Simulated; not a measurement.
C2H7BO, SMILES BCCO: vertical energies of changing the electron count, run with an electronic-structure code, Python API.

Script `ip.py`:
```python
import dft as az

BASIS = "def2-SVPD"
LEVEL = "mp2"


def single_point(molecule, charge=0, unpaired=0):
    calc = molecule.calculation().basis(gaussian=BASIS).correlation(LEVEL)
    if charge:
        calc = calc.charge(charge)
    if unpaired:
        calc = calc.spin("collinear", total=unpaired)
    return calc.run(threads=1, pin="off").report["free_energy_ev"]

geometry_ang = [
    ("B", (-0.016, 1.3855, -0.9117)),
    ("C", (-0.5745, 0.0691, -0.2615)),
    ("C", (0.5409, -0.683, 0.4034)),
    ("O", (0.1751, -1.8749, 0.9601)),
    ("H", (1.0736, 1.7442, -0.877)),
    ("H", (-0.8327, 2.1444, -1.4885)),
    ("H", (-0.9929, -0.5616, -1.049)),
    ("H", (-1.3153, 0.3324, 0.4817)),
    ("H", (1.0427, -0.0407, 1.2553)),
    ("H", (1.3598, -0.9254, -0.3092)),
    ("H", (-0.3953, -1.647, 1.8171)),
]
geometry = az.Crystal.molecule()
for symbol, xyz in geometry_ang:
    geometry = geometry.atom(symbol, xyz)

parent = single_point(geometry, 0, 0)
cation = single_point(geometry, 1, 1)
print(f"E(N)   = {parent:.5f} eV")
print(f"E(N-1) = {cation:.5f} eV  (1 unpaired)")
print(f"vertical ionisation energy {cation - parent:.3f} eV")
anion = single_point(geometry, -1, 1)
print(f"E(N+1) = {anion:.5f} eV  (1 unpaired)")
print(f"vertical electron affinity {parent - anion:.3f} eV" + ("" if anion < parent else " (unbound in this basis)"))
print(f"fundamental gap IP - EA = {cation + anion - 2 * parent:.3f} eV")
```

What does it cost to change the electron count at this fixed geometry?

At this unrelaxed geometry removing an electron costs 10.68 eV and an added one is unbound in this basis (by 0.63 eV).

The run itself:

Output of `python ip.py`:
```text
E(N)   = -4891.73649 eV
E(N-1) = -4881.06021 eV  (1 unpaired)
vertical ionisation energy 10.676 eV
E(N+1) = -4891.10224 eV  (1 unpaired)
vertical electron affinity -0.634 eV (unbound in this basis)
fundamental gap IP - EA = 11.311 eV
```

Notes:
- Total energies depend on the basis set; only differences at equal settings carry meaning.
- The geometry is a force-field or estimated start, not a minimum of this method, and the basis set is short of its limit. All parts are taken at fixed geometry, without zero-point energy. At an unrelaxed start these energies can be a whole eV from those at the minimum, and a small affinity can change sign.
- A negative electron affinity means that the anion is unbound here; its size hangs on the basis and tends to about zero as the basis grows, and so does its part in any gap built on it.
- Timing: 26 s on 1 thread of Arm Neoverse V1 (shared host), peak memory 0.43 GiB.
